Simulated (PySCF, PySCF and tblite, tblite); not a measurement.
# C₇H₁₁N: a path driven as ring inversion, and NMR exchange

How fast is ring inversion in C₇H₁₁N (`C=C[C@@H]1CC=NCC1`), and when do the exchanging lines merge?

Computed with tblite 0.8.0 (tight binding) and PySCF 2.14.0 (DFT, with response routines of our own); each step states its level. Atoms count from 0 throughout.

## 1. The starting structure

19 atoms, charge 0, multiplicity 1; geometry from: force field or distance geometry start.

Bonds of the start (Å): C0–C1 1.35, C0–H8 1.09, C0–H9 1.07, C1–C2 1.50, C1–H10 1.09, C2–C3 1.52, C2–C7 1.53, C2–H11 1.09, C3–C4 1.50, C3–H12 1.11, C3–H13 1.10, C4–H14 1.10, C4–N5 1.29, C6–C7 1.52, C6–H15 1.10, C6–H16 1.09, C7–H17 1.11, C7–H18 1.09, N5–C6 1.47.

## 2. GFN2-xTB relaxation, start minimum

The job: settings as JSON, then the geometry in Å.

```
{"job": {"xc": "GFN2-xTB", "basis": "xTB", "kind": "relax"}, "charge": 0, "multiplicity": 1}
C      2.890200    -0.285300    -0.287300
C      1.611900    -0.524400    -0.660400
C      0.418400    -0.016500     0.095800
C     -0.428700    -1.156600     0.625700
C     -1.818600    -0.735700     1.020500
N     -2.381700     0.387100     0.721100
C     -1.620800     1.413900    -0.003200
C     -0.459800     0.853500    -0.808900
H      3.125200     0.313800     0.587900
H      3.708400    -0.679300    -0.858500
H      1.433700    -1.135600    -1.540000
H      0.734700     0.601600     0.941600
H      0.041200    -1.603300     1.528900
H     -0.534100    -1.971000    -0.104600
H     -2.422000    -1.472600     1.560800
H     -1.257000     2.152500     0.733000
H     -2.305600     1.940400    -0.669700
H     -0.856600     0.249200    -1.650700
H      0.111500     1.677600    -1.239400
```

On the command line:

```sh
$ OMP_NUM_THREADS=1 python ens_run.py task.json out
```

One launch serves the whole session.

The program printed:

```text
step      E/eV     max force
  0    -638.72607    2.341
  1    -638.78833    1.970
  2    -638.84154    0.433
  3    -638.85129    0.313
  4    -638.86419    0.280
  5    -638.86666    0.173
  6    -638.86885    0.126
  7    -638.87107    0.082
  8    -638.87174    0.061
  9    -638.87224    0.057
 10    -638.87252    0.054
 11    -638.87293    0.062
 12    -638.87325    0.051
 13    -638.87346    0.032
 14    -638.87361    0.030
 15    -638.87382    0.045
 16    -638.87410    0.063
 17    -638.87439    0.055
 18    -638.87462    0.044
 19    -638.87482    0.040
 20    -638.87502    0.041
 21    -638.87524    0.042
 22    -638.87544    0.028
 23    -638.87563    0.032
 24    -638.87586    0.046
 25    -638.87618    0.057
 26    -638.87652    0.047
 27    -638.87678    0.039
 28    -638.87697    0.034
 29    -638.87713    0.035
 30    -638.87732    0.034
 31    -638.87748    0.026
 32    -638.87760    0.023
 33    -638.87768    0.026
 34    -638.87775    0.030
 35    -638.87784    0.023
 36    -638.87792    0.018
 37    -638.87800    0.018
 38    -638.87805    0.020
 39    -638.87809    0.017
 40    -638.87813    0.014
 41    -638.87817    0.014
 42    -638.87821    0.020
 43    -638.87826    0.021
 44    -638.87830    0.014
 45    -638.87833    0.015
 46    -638.87836    0.015
 47    -638.87838    0.012
 48    -638.87840    0.009
 49    -638.87841    0.012
 50    -638.87843    0.012
 51    -638.87845    0.009
 52    -638.87846    0.010
 53    -638.87848    0.009
 54    -638.87849    0.010
 55    -638.87851    0.010
 56    -638.87853    0.012
 57    -638.87855    0.011
 58    -638.87857    0.008
 59    -638.87858    0.010
 60    -638.87859    0.010
 61    -638.87860    0.009
 62    -638.87862    0.010
 63    -638.87863    0.009
 64    -638.87865    0.009
 65    -638.87866    0.008
 66    -638.87867    0.009
 67    -638.87868    0.007
 68    -638.87869    0.006
 69    -638.87869    0.005
 70    -638.87870    0.004
 71    -638.87870    0.006
 72    -638.87870    0.003
 73    -638.87870    0.003
 74    -638.87870    0.003
```

Gain 0.153 eV; displacement 0.07 Å root mean square.

## 3. Relaxed scan, ring torsion 5 driven

The job: settings as JSON, then the geometry in Å.

```
{"job": {"xc": "GFN2-xTB", "basis": "xTB", "coordinate": [["t", [6, 7, 2, 3], 1.0]], "kind": "drive"}, "charge": 0, "multiplicity": 1}
C      2.877220    -0.285172    -0.273155
C      1.630578    -0.525790    -0.631963
C      0.424062    -0.021468     0.096180
C     -0.443604    -1.182460     0.597728
C     -1.792558    -0.690853     1.039936
N     -2.321097     0.418954     0.789773
C     -1.634433     1.393773    -0.013480
C     -0.448155     0.852022    -0.813095
H      3.112463     0.306290     0.596877
H      3.716804    -0.665790    -0.829758
H      1.420624    -1.122323    -1.511222
H      0.744106     0.577373     0.956002
H      0.044578    -1.701731     1.425535
H     -0.591407    -1.915093    -0.203010
H     -2.377946    -1.376186     1.645447
H     -1.306970     2.187186     0.668013
H     -2.383274     1.832756    -0.680380
H     -0.815735     0.248448    -1.646392
H      0.134939     1.679313    -1.220498
```

The program printed:

```text
point  coordinate     E/eV
  0     48.000     -638.82895
  1     34.800     -638.71688
  2     21.100     -638.59841
  3      6.600     -638.71468
  4     -6.700     -638.71723
  5    -20.100     -638.71640
  6    -33.800     -638.72039
  7    -47.800     -638.81056
  8    -60.200     -638.84026
```

The highest point is number 2, 5.3 kcal/mol above the first.

## 4. Nudged elastic band, leg 1

Changed since step 3:

```diff
@@ -1,2 +1,2 @@
-{"job": {"xc": "GFN2-xTB", "basis": "xTB", "coordinate": [["t", [6, 7, 2, 3], 1.0]], "kind": "drive"}, "charge": 0, "multiplicity": 1}
+{"job": {"xc": "GFN2-xTB", "basis": "xTB", "kind": "neb"}, "charge": 0, "multiplicity": 1}
 C      2.877220    -0.285172    -0.273155
```

The program printed:

```text
image   E - E0 / eV
  0       0.0000
  1       0.1740
  2       0.2740
  3       0.1704
  4       0.1628
  5       0.1011
  6       0.0322
```

The highest point is number 2, 6.3 kcal/mol above the first.

## 5. Saddle search, leg 1

The job: settings as JSON, then the geometry in Å.

```
{"job": {"xc": "GFN2-xTB", "basis": "xTB", "kind": "saddle"}, "charge": 0, "multiplicity": 1}
C      2.808045    -0.505125    -0.564356
C      1.497593    -0.547060    -0.704820
C      0.501671     0.020964     0.262698
C     -0.415954    -1.111129     0.759607
C     -1.777765    -0.636030     1.157968
N     -2.385353     0.361112     0.700769
C     -1.786524     1.163478    -0.325002
C     -0.247560     1.194954    -0.412775
H      3.273108    -0.044425     0.291402
H      3.472639    -0.927695    -1.298864
H      1.058295    -1.012121    -1.579579
H      1.036261     0.416524     1.131645
H      0.057964    -1.619155     1.602147
H     -0.547944    -1.855725    -0.032812
H     -2.310178    -1.233346     1.891005
H     -2.167586     2.179603    -0.181288
H     -2.204189     0.800651    -1.270819
H      0.031320     1.233091    -1.467637
H      0.106159     2.121434     0.040709
```

The program printed:

```text
step      E/eV     max force
  0    -638.60468   0.0607
  1    -638.62291   0.0885
  2    -638.64310   0.1359
  3    -638.66620   0.1765
  4    -638.67689   0.3181
  5    -638.67301   0.0607
  6    -638.68303   0.0504
  7    -638.69517   0.0875
  8    -638.70257   0.1562
  9    -638.69877   0.0327
 10    -638.70402   0.0330
 11    -638.70827   0.0252
 12    -638.71221   0.0419
 13    -638.71368   0.0493
 14    -638.71379   0.0231
 15    -638.71381   0.0066
 16    -638.71382   0.0010
lowest wavenumbers (cm-1): -57.0 64.4 138.1 275.6 314.3 374.9
```

Point group C1; 1 imaginary mode, 57i cm⁻¹, carried by C7, C6, H18, H17. It was not shown to link both ends.

## 6. Saddle search, leg 1

The job: settings as JSON, then the geometry in Å.

```
{"job": {"xc": "GFN2-xTB", "basis": "xTB", "kind": "saddle"}, "charge": 0, "multiplicity": 1}
C      2.834672    -0.466292    -0.520270
C      1.531918    -0.574553    -0.695339
C      0.492088     0.010531     0.211962
C     -0.390925    -1.105297     0.794690
C     -1.810772    -0.715255     1.050803
N     -2.425837     0.284878     0.615277
C     -1.788802     1.263893    -0.207886
C     -0.287965     1.114523    -0.539573
H      3.250394     0.067786     0.318029
H      3.542146    -0.904100    -1.203960
H      1.140016    -1.115915    -1.547719
H      1.000840     0.488381     1.057571
H      0.050555    -1.483626     1.718869
H     -0.423836    -1.949557     0.095426
H     -2.386309    -1.405094     1.661114
H     -1.959922     2.219163     0.303951
H     -2.373906     1.303571    -1.132614
H     -0.208217     0.900629    -1.609379
H      0.213862     2.066334    -0.370952
```

The program printed:

```text
step      E/eV     max force
  0    -638.59841   0.5466
  1    -638.61755   0.1499
  2    -638.61990   0.2216
  3    -638.62431   0.2930
  4    -638.63752   0.2051
  5    -638.65080   0.3408
  6    -638.64501   0.0969
  7    -638.65382   0.0845
  8    -638.66916   0.1189
  9    -638.68439   0.1038
 10    -638.69890   0.1264
 11    -638.70877   0.0764
 12    -638.71255   0.1461
 13    -638.71165   0.0218
 14    -638.71359   0.0383
 15    -638.71381   0.0129
 16    -638.71382   0.0017
lowest wavenumbers (cm-1): -56.0 64.4 138.3 275.6 314.4 374.8
```

Point group C1; 1 imaginary mode, 56i cm⁻¹, carried by C7, C6, H18, H17. It was not shown to link both ends.

## 7. Shieldings, start: revPBE/pcSseg-1

The job: settings as JSON, then the geometry in Å.

```
{"job": {"kind": "nmr", "xc": "revPBE", "basis": "pcSseg-1", "pop": false}, "charge": 0, "multiplicity": 1}
C      2.877220    -0.285172    -0.273155
C      1.630578    -0.525790    -0.631963
C      0.424062    -0.021468     0.096180
C     -0.443604    -1.182460     0.597728
C     -1.792558    -0.690853     1.039936
N     -2.321097     0.418954     0.789773
C     -1.634433     1.393773    -0.013480
C     -0.448155     0.852022    -0.813095
H      3.112463     0.306290     0.596877
H      3.716804    -0.665790    -0.829758
H      1.420624    -1.122323    -1.511222
H      0.744106     0.577373     0.956002
H      0.044578    -1.701731     1.425535
H     -0.591407    -1.915093    -0.203010
H     -2.377946    -1.376186     1.645447
H     -1.306970     2.187186     0.668013
H     -2.383274     1.832756    -0.680380
H     -0.815735     0.248448    -1.646392
H      0.134939     1.679313    -1.220498
```

The program printed:

```text
coarse grid: 15488 points
cycle   1  E = -327.7896331283  dE =  8.044e-01  |g| = 5.803e-01  |ddm| = 3.951e+00
cycle   2  E = -327.6722883579  dE =  1.173e-01  |g| = 8.948e-01  |ddm| = 1.708e+00
cycle   3  E = -327.8707177054  dE = -1.984e-01  |g| = 2.532e-01  |ddm| = 1.148e+00
cycle   4  E = -327.8845402965  dE = -1.382e-02  |g| = 6.739e-02  |ddm| = 2.386e-01
cycle   5  E = -327.8855324471  dE = -9.922e-04  |g| = 1.544e-02  |ddm| = 8.033e-02
cycle   6  E = -327.8855680152  dE = -3.557e-05  |g| = 9.073e-03  |ddm| = 2.220e-02
cycle   7  E = -327.8855869555  dE = -1.894e-05  |g| = 3.317e-03  |ddm| = 9.211e-03
cycle   8  E = -327.8855898408  dE = -2.885e-06  |g| = 3.632e-04  |ddm| = 2.818e-03
final grid: 148544 points
cycle   9  E = -327.9392808896  dE = -6.682e-05  |g| = 1.336e-02  |ddm| = 5.280e-02
cycle  10  E = -327.9392188911  dE =  6.200e-05  |g| = 2.027e-02  |ddm| = 3.399e-02
cycle  11  E = -327.9393257392  dE = -1.068e-04  |g| = 3.653e-03  |ddm| = 2.211e-02
cycle  12  E = -327.9393291268  dE = -3.388e-06  |g| = 7.656e-04  |ddm| = 3.409e-03
cycle  13  E = -327.9393292583  dE = -1.315e-07  |g| = 2.211e-04  |ddm| = 8.045e-04
cycle  14  E = -327.9393292689  dE = -1.062e-08  |g| = 6.778e-05  |ddm| = 2.373e-04
cycle  15  E = -327.9393292693  dE = -3.756e-10  |g| = 5.375e-05  |ddm| = 9.223e-05
cycle  16  E = -327.9393292700  dE = -7.011e-10  |g| = 3.556e-06  |ddm| = 4.761e-05
converged SCF energy = -327.9393292700

GIAO shielding tensors (ppm)
atom      isotropic    diamagn.    paramagn.     s11        s22        s33       span
  0 C       67.438     252.514    -185.076    -34.633     83.350    153.598    188.231
  1 C       33.723     253.960    -220.237    -83.229     45.293    139.105    222.333
  2 C      138.623     247.783    -109.161    123.061    135.052    157.756     34.695
  3 C      143.358     251.857    -108.499    119.530    148.133    162.411     42.881
  4 C       22.072     251.172    -229.100    -80.793     27.965    119.044    199.836
  5 N     -103.263     329.410    -432.673   -449.948   -134.291    274.450    724.399
  6 C      127.314     247.324    -120.009    112.512    122.033    147.398     34.887
  7 C      149.258     250.157    -100.899    137.409    151.274    159.091     21.682
  8 H       26.479      32.414      -5.935     23.020     25.872     30.545      7.525
  9 H       26.642      28.651      -2.009     23.883     25.618     30.425      6.542
 10 H       25.931      32.246      -6.315     23.136     25.483     29.175      6.039
 11 H       29.727      35.315      -5.588     27.537     28.240     33.404      5.867
 12 H       29.686      31.830      -2.143     26.297     28.422     34.340      8.043
 13 H       29.889      32.109      -2.219     27.373     28.511     33.784      6.411
 14 H       23.729      28.265      -4.536     20.932     22.894     27.360      6.428
 15 H       27.828      30.405      -2.576     24.869     26.572     32.044      7.175
 16 H       27.383      28.793      -1.410     23.486     26.165     32.498      9.011
 17 H       30.409      33.049      -2.640     26.859     29.426     34.941      8.082
 18 H       30.231      32.307      -2.076     26.747     29.233     34.714      7.967
```

Run time: 36 s. Hardware: 1 thread of Arm Neoverse V2, shared host; peak memory 0.69 GiB.

In short: HOMO -5.22 eV, LUMO -0.83 eV; dipole 1.65 D.

## 8. Shieldings, saddle of leg 1: revPBE/pcSseg-1

The job: settings as JSON, then the geometry in Å.

```
{"job": {"kind": "nmr", "xc": "revPBE", "basis": "pcSseg-1", "pop": false}, "charge": 0, "multiplicity": 1}
C      2.856099    -0.483436    -0.336745
C      1.583638    -0.516790    -0.683691
C      0.459343    -0.006018     0.162460
C     -0.519506    -1.145461     0.507915
C     -1.618785    -0.538117     1.320166
N     -2.197700     0.532273     1.001482
C     -1.811290     1.141276    -0.243306
C     -0.296474     1.129892    -0.550708
H      3.175620    -0.069414     0.605748
H      3.633666    -0.864647    -0.976664
H      1.287400    -0.938663    -1.636248
H      0.866599     0.372035     1.106216
H     -0.009652    -1.945114     1.044488
H     -0.935256    -1.552637    -0.419256
H     -1.918690    -1.009858     2.247609
H     -2.186897     2.167593    -0.230765
H     -2.343353     0.606761    -1.039360
H     -0.163551     1.037464    -1.630485
H      0.138789     2.082862    -0.248853
```

The program printed:

```text
coarse grid: 15488 points
cycle   1  E = -327.7834803960  dE =  7.944e-01  |g| = 5.752e-01  |ddm| = 3.957e+00
cycle   2  E = -327.6703353664  dE =  1.131e-01  |g| = 8.834e-01  |ddm| = 1.621e+00
cycle   3  E = -327.8629241070  dE = -1.926e-01  |g| = 2.535e-01  |ddm| = 1.070e+00
cycle   4  E = -327.8767724151  dE = -1.385e-02  |g| = 6.833e-02  |ddm| = 2.289e-01
cycle   5  E = -327.8778035373  dE = -1.031e-03  |g| = 1.542e-02  |ddm| = 7.710e-02
cycle   6  E = -327.8778406492  dE = -3.711e-05  |g| = 8.709e-03  |ddm| = 2.179e-02
cycle   7  E = -327.8778577605  dE = -1.711e-05  |g| = 3.271e-03  |ddm| = 8.941e-03
cycle   8  E = -327.8778605730  dE = -2.813e-06  |g| = 3.843e-04  |ddm| = 2.769e-03
final grid: 148544 points
cycle   9  E = -327.9321855741  dE = -7.099e-05  |g| = 1.357e-02  |ddm| = 5.297e-02
cycle  10  E = -327.9321201534  dE =  6.542e-05  |g| = 2.073e-02  |ddm| = 3.421e-02
cycle  11  E = -327.9322313420  dE = -1.112e-04  |g| = 3.921e-03  |ddm| = 2.232e-02
cycle  12  E = -327.9322352651  dE = -3.923e-06  |g| = 7.940e-04  |ddm| = 3.663e-03
cycle  13  E = -327.9322354069  dE = -1.418e-07  |g| = 2.337e-04  |ddm| = 8.193e-04
cycle  14  E = -327.9322354187  dE = -1.180e-08  |g| = 7.276e-05  |ddm| = 2.394e-04
cycle  15  E = -327.9322354191  dE = -4.567e-10  |g| = 5.644e-05  |ddm| = 9.367e-05
cycle  16  E = -327.9322354199  dE = -7.682e-10  |g| = 4.518e-06  |ddm| = 4.765e-05
converged SCF energy = -327.9322354199

GIAO shielding tensors (ppm)
atom      isotropic    diamagn.    paramagn.     s11        s22        s33       span
  0 C       67.309     252.102    -184.793    -34.798     83.414    153.311    188.109
  1 C       34.269     254.591    -220.322    -80.859     46.841    136.825    217.683
  2 C      137.849     247.319    -109.470    123.967    135.127    154.452     30.486
  3 C      146.203     251.036    -104.833    128.487    144.506    165.614     37.127
  4 C       14.301     252.376    -238.075    -98.508     20.467    120.946    219.454
  5 N     -113.634     328.282    -441.917   -469.294   -141.192    269.583    738.878
  6 C      132.006     247.827    -115.821    118.545    125.625    151.849     33.304
  7 C      153.047     249.040     -95.994    137.368    152.294    169.479     32.111
  8 H       26.549      32.158      -5.609     22.986     25.955     30.705      7.719
  9 H       26.660      28.666      -2.006     23.789     25.643     30.549      6.760
 10 H       25.908      32.392      -6.483     22.951     25.436     29.338      6.387
 11 H       29.788      34.908      -5.120     26.966     27.963     34.435      7.469
 12 H       29.692      31.985      -2.293     26.566     28.245     34.264      7.698
 13 H       30.175      32.062      -1.887     27.494     27.805     35.225      7.732
 14 H       23.338      29.439      -6.101     20.893     22.376     26.745      5.853
 15 H       27.168      29.057      -1.890     22.934     26.172     32.396      9.462
 16 H       28.383      30.377      -1.995     25.011     26.733     33.404      8.394
 17 H       30.332      32.515      -2.183     25.950     30.356     34.689      8.739
 18 H       29.928      32.019      -2.090     25.053     29.065     35.667     10.613
```

Wall time 42 s (1 thread of Arm Neoverse V2, shared host); peak memory 0.71 GiB.

In short: HOMO -5.28 eV, LUMO -0.99 eV; dipole 1.80 D.

Orbitals, density, ELF and potential are computed afterwards from the orbital file.

Frontier orbitals at revPBE/pcSseg-1, with the share of their density that lies nearest to each atom:

```tsv
orbital	energy (eV)	lies on
HOMO	-5.28	N5 61 %; C3, C6 about 7 % each
LUMO	-0.99	C4 32 %; N5 31 %; H14 8 %
```

ELF in a plane through or near 7 of the atoms.

Ten even steps from '0' (0.00) to '9' (1.00):
```
0000000000000000000000000000
0000000000000000000000000000
0000000000000000000000000000
0000000000002300068500000000
0000000000029940399920000000
0000000000039971599810000000
0000000120007864578400000000
0000002453002557474433000000
0000234566335774478788300000
0002787237471161054588300000
0005998118583384369643000000
0003898678655874832410000000
0000123477401423857983000000
0000001353001565239998000000
0000000010000243008996000000
0000000000000000001530000000
0000000000000000000000000000
0000000000000000000000000000
0000000000000000000000000000
0000000000000000000000000000
```
The map spans 12.9 Å across and 9.9 Å up, centred on the molecule. Atoms in the plane (x, y in Å): C0 (-2.9, -0.1), C2 (-0.4, 0.1), C4 (1.6, 1.4), N5 (2.4, 0.4), C6 (2.0, -0.9), C7 (0.5, -1.2), H15 (2.6, -1.7).

On the surface of density 0.002 e/bohr³ the electrostatic potential runs from -1.75 V near N5 to 0.81 V near H13.

[end of part 1 of 2]
